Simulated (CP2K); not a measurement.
**PM6 run of AgH3SO (SMILES [OH2+][Ag-][SH])**

What is the energy change on altering one bond length of AgH3SO at PM6? 

The results are computed with CP2K 2026.2.

4 further runs of the same task are left out: 2 that didn't finish, 2 set aside as unsound or not needed.

### Step 1. The molecule

The species is AgH3SO (6 atoms), meant as a singlet with charge 0. SMILES: `[OH2+][Ag-][SH]`. Geometry: a GFN2-xTB relaxation, a rough one for these elements and not checked as a minimum. This is one conformer, not always the lowest.

Bond lengths: O1–Ag2 2.382 Å, Ag2–S3 2.319 Å, O1–H4 0.958 Å, O1–H5 0.959 Å, S3–H6 1.325 Å. Angles: O1–Ag2–S3 175.2°, Ag2–O1–H4 124.9°, Ag2–O1–H5 125.2°, Ag2–S3–H6 97.3°, H4–O1–H5 108.0°.

### Step 2. Energy and forces at PM6

File gas.inp:

```
&GLOBAL
    PROJECT_NAME gas
    RUN_TYPE ENERGY_FORCE
    PRINT_LEVEL MEDIUM
&END GLOBAL
&FORCE_EVAL
    METHOD Quickstep
    &DFT
        CHARGE 0
        MULTIPLICITY 1
        &QS
            METHOD PM6
            EPS_DEFAULT 1.0E-10
            &SE
                &COULOMB
                    CUTOFF [angstrom] 50
                    RC_RANGE [angstrom] 0
                &END COULOMB
                &EXCHANGE
                    CUTOFF [angstrom] 50
                    RC_RANGE [angstrom] 0
                &END EXCHANGE
            &END SE
        &END QS
        &POISSON
            PERIODIC NONE
            POISSON_SOLVER ANALYTIC
        &END POISSON
        &SCF
            SCF_GUESS ATOMIC
            EPS_SCF 1.0E-06
            MAX_SCF 150
            ADDED_MOS 8
            &DIAGONALIZATION
                ALGORITHM STANDARD
            &END DIAGONALIZATION
            &MIXING
                METHOD DIRECT_P_MIXING
                ALPHA 0.4
            &END MIXING
            &SMEAR ON
                METHOD FERMI_DIRAC
                ELECTRONIC_TEMPERATURE [K] 300
            &END SMEAR
        &END SCF
        &PRINT
            &MOMENTS
                PERIODIC F
                REFERENCE COM
                MAX_MOMENT 1
            &END MOMENTS
            &MO ON
                ENERGIES T
                OCCUPATION_NUMBERS T
                NDIGITS 6
                &EACH
                    QS_SCF 0
                &END EACH
                ADD_LAST NUMERIC
            &END MO
            &HIRSHFELD OFF
            &END HIRSHFELD
        &END PRINT
    &END DFT
    &SUBSYS
        &CELL
            ABC [angstrom] 17.6 18.6 21.5
            PERIODIC NONE
        &END CELL
        &COORD
            UNIT bohr
            O     -0.3220282     1.0099830    -3.2998398
            Ag     0.3356721    -0.6718921     0.8227868
            S      1.1225162    -2.6070662     4.6759383
            H     -1.8388358     0.8115807    -4.2691748
            H      0.6583050     2.3320921    -4.0571475
            H      0.0443708    -0.8746975     6.1274559
        &END COORD
        &TOPOLOGY
            &CENTER_COORDINATES
            &END CENTER_COORDINATES
        &END TOPOLOGY
    &END SUBSYS
    &PRINT
        &FORCES ON
        &END FORCES
    &END PRINT
&END FORCE_EVAL
```

On the command line:

```bash
$ OMP_NUM_THREADS=1 cp2k.psmp -i gas.inp -o gas.out
```

The program printed:

```text
CP2K| version string:                                       CP2K version 2026.2
[...]
 GLOBAL| Method name                                                        CP2K
[...]
 GLOBAL| Run type                                                   ENERGY_FORCE
[...]
                             - Atoms:                                          6
[...]
                             - Spherical basis functions:                     25
[...]
 Number of electrons:                                                         26
[...]
     1 P_Mix/Diag. 0.40E+00    0.0     1.52389738       -24.5661057832 -2.46E+01
[...]
    22 DIIS/Diag.  0.25E-06    0.0     0.00000043       -27.6071478923 -1.05E-12
  *** SCF run converged in    22 steps ***
  Core-core repulsion energy [eV]:                            962.02943402618905
  Core Hamiltonian energy [eV]:                             -1222.44811102521112
  Two-electron integral energy [eV]:                         -981.62004296764417
  Electronic energy [eV]:                                   -1713.25813250903320
  Electronic entropic energy:                                  -0.00000000000000
  Fermi energy:                                                -0.10975686763458
  Total energy [eV]:                                         -751.22869848284415
  Atomic reference energy [eV]:                               750.74735593824482
  Heat of formation [kcal/mol]:                               -11.10002365271461
[...]
 SE_DIPOLE| Moment [Debye]          1.76810109      -3.86551025       5.69685562
 SE_DIPOLE| Derivative [a.u.]       0.00000000       0.00000000       0.00000000
 ENERGY| Total FORCE_EVAL ( QS ) energy [hartree]            -27.607147892327543
 FORCES| Atomic forces [hartree/bohr]
 FORCES|   Atom     x               y               z               |f|
 FORCES|      1 -1.41007485E-03  3.69478627E-03 -7.65218372E-03   8.61369098E-03
 FORCES|      2 -4.98240427E-05  3.37357819E-04  1.54129697E-04   3.74230807E-04
 FORCES|      3  8.38962798E-03 -1.56402868E-02  4.44498596E-03   1.82965114E-02
 FORCES|      4 -8.20441235E-04  9.16847165E-04 -2.95974548E-03   3.20528093E-03
 FORCES|      5 -1.56329220E-04  1.23505152E-03 -2.79028721E-03   3.05540403E-03
 FORCES|      6 -5.95295864E-03  9.45624405E-03  8.80310075E-03   1.42250782E-02
 FORCES| Sum    -5.20417043E-17 -6.93889390E-17  2.63677968E-16
 FORCES| Total atomic force                                       2.77577439E-16
[...]
```

It took 0.45 s on 1 thread of Arm Neoverse N1, shared host; peak memory 0.14 GiB.

### Step 3. The distorted shape, same level

File calc.inp:

```
&GLOBAL
  PROJECT_NAME calc
  RUN_TYPE ENERGY_FORCE
  PRINT_LEVEL MEDIUM
&END GLOBAL

&FORCE_EVAL
  METHOD QS
  &DFT
    &QS
      METHOD PM6
      EPS_DEFAULT 1.0E-10
      &SE
        &COULOMB
          CUTOFF [angstrom] 50
          RC_RANGE [angstrom] 0
        &END COULOMB
        &EXCHANGE
          CUTOFF [angstrom] 50
          RC_RANGE [angstrom] 0
        &END EXCHANGE
      &END SE
    &END QS
    ! isolated system
    &POISSON
      PERIODIC NONE
      POISSON_SOLVER ANALYTIC
    &END POISSON
    ! SCF settings
    &SCF
      SCF_GUESS ATOMIC
      EPS_SCF 1.0E-06
      MAX_SCF 150
      ADDED_MOS 8
      &DIAGONALIZATION
        ALGORITHM STANDARD
      &END DIAGONALIZATION
      &MIXING
        METHOD DIRECT_P_MIXING
        ALPHA 0.4
      &END MIXING
      &SMEAR ON
        METHOD FERMI_DIRAC
        ELECTRONIC_TEMPERATURE [K] 300
      &END SMEAR
    &END SCF
    ! extra output
    &PRINT
      &MOMENTS
        PERIODIC F
        REFERENCE COM
        MAX_MOMENT 1
      &END MOMENTS
      &MO ON
        ENERGIES T
        OCCUPATION_NUMBERS T
        NDIGITS 6
        &EACH
          QS_SCF 0
        &END EACH
        ADD_LAST NUMERIC
      &END MO
      &HIRSHFELD OFF
      &END HIRSHFELD
    &END PRINT
  &END DFT
  ! atoms, cell and kinds
  &SUBSYS
    ! box in angstrom
    &CELL
      ABC 17.7 19 22.2
      PERIODIC NONE
    &END CELL
    &COORD
      UNIT bohr
      O     -0.5974312     1.6873138    -4.6484806
      Ag     0.0602690     0.0054386    -0.5258541
      S      1.1225162    -2.6070662     4.6759383
      H     -2.1142388     1.4889114    -5.6178156
      H      0.3829020     3.0094229    -5.4057883
      H      0.0443708    -0.8746975     6.1274559
    &END COORD
    &TOPOLOGY
      &CENTER_COORDINATES
      &END CENTER_COORDINATES
    &END TOPOLOGY
  &END SUBSYS
  &PRINT
    &FORCES ON
    &END FORCES
  &END PRINT
&END FORCE_EVAL
```

On the command line:

```bash
$ OMP_NUM_THREADS=1 cp2k.psmp calc.inp > calc.out
```

The program printed:

```text
CP2K| version string:                                       CP2K version 2026.2
[...]
 GLOBAL| Method name                                                        CP2K
[...]
 GLOBAL| Run type                                                   ENERGY_FORCE
[...]
                             - Atoms:                                          6
[...]
                             - Spherical basis functions:                     25
[...]
 Number of electrons:                                                         26
[...]
     1 P_Mix/Diag. 0.40E+00    0.0     1.74668542       -24.6013328764 -2.46E+01
[...]
    21 DIIS/Diag.  0.17E-06    0.0     0.00000047       -27.5468989938 -1.15E-12
  *** SCF run converged in    21 steps ***
  Core-core repulsion energy [eV]:                            905.95851759337222
  Core Hamiltonian energy [eV]:                             -1221.88435363894382
  Two-electron integral energy [eV]:                         -867.32681306345739
  Electronic energy [eV]:                                   -1655.54776017067252
  Electronic entropic energy:                                  -0.00000000000000
  Fermi energy:                                                -0.14901128766494
  Total energy [eV]:                                         -749.58924257730030
  Atomic reference energy [eV]:                               750.74735593824482
  Heat of formation [kcal/mol]:                                26.70673067079176
[...]
 SE_DIPOLE| Moment [Debye]          2.44353536      -5.50579068       8.86244503
 SE_DIPOLE| Derivative [a.u.]       0.00000000       0.00000000       0.00000000
 ENERGY| Total FORCE_EVAL ( QS ) energy [hartree]            -27.546898993771379
 FORCES| Atomic forces [hartree/bohr]
 FORCES|   Atom     x               y               z               |f|
 FORCES|      1 -1.02168514E-03  2.69970063E-03 -5.31212367E-03   6.04573254E-03
 FORCES|      2  9.44731035E-03 -2.31493180E-02  4.73936399E-02   5.35845099E-02
 FORCES|      3 -1.99315916E-03  9.52110142E-03 -4.36576132E-02   4.47281929E-02
 FORCES|      4 -1.05187992E-03  7.76969704E-04 -2.95415109E-03   3.23065659E-03
 FORCES|      5  7.44525868E-05  1.37636802E-03 -2.74029915E-03   3.06743729E-03
 FORCES|      6 -5.45503871E-03  8.77517824E-03  7.27054717E-03   1.26341623E-02
 FORCES| Sum     2.06432094E-16  1.11022302E-16 -1.94289029E-16
 FORCES| Total atomic force                                       3.04447677E-16
[...]
```

Run time: 0.46 s. Hardware: 1 thread of Arm Neoverse N1, shared host; peak memory 0.14 GiB.

### Step 4. What came out

Level: PM6.

| quantity | value |
| --- | --- |
| first shape: total energy | -27.60715 Eh |
| first shape: dipole moment | 7.11 D |
| first shape: HOMO energy | -8.36 eV |
| first shape: LUMO energy | -2.09 eV |
| first shape: HOMO–LUMO gap | 6.27 eV |
| first shape: heat of formation at this unrelaxed shape | -11.1 kcal/mol |
| first shape: largest force on an atom | 0.941 eV/Å |
| distorted shape: total energy | -27.54690 Eh |
| distorted shape: dipole moment | 10.72 D |
| distorted shape: HOMO energy | -8.34 eV |
| distorted shape: LUMO energy | -3.16 eV |
| distorted shape: HOMO–LUMO gap | 5.18 eV |
| distorted shape: heat of formation at this unrelaxed shape | 26.7 kcal/mol |
| distorted shape: largest force on an atom | 2.755 eV/Å |
| energy change with the Ag2–S3 bond stretched from 2.319 to 3.131 Å | 1.639 eV |

With the Ag2–S3 bond stretched from 2.319 to 3.131 Å the energy rises by 1.64 eV (38 kcal/mol). The first shape isn't relaxed at this level, so the change isn't measured from a minimum. The largest force (first shape) is 0.94 eV/Å: the shape isn't a stationary point for this species at this level.
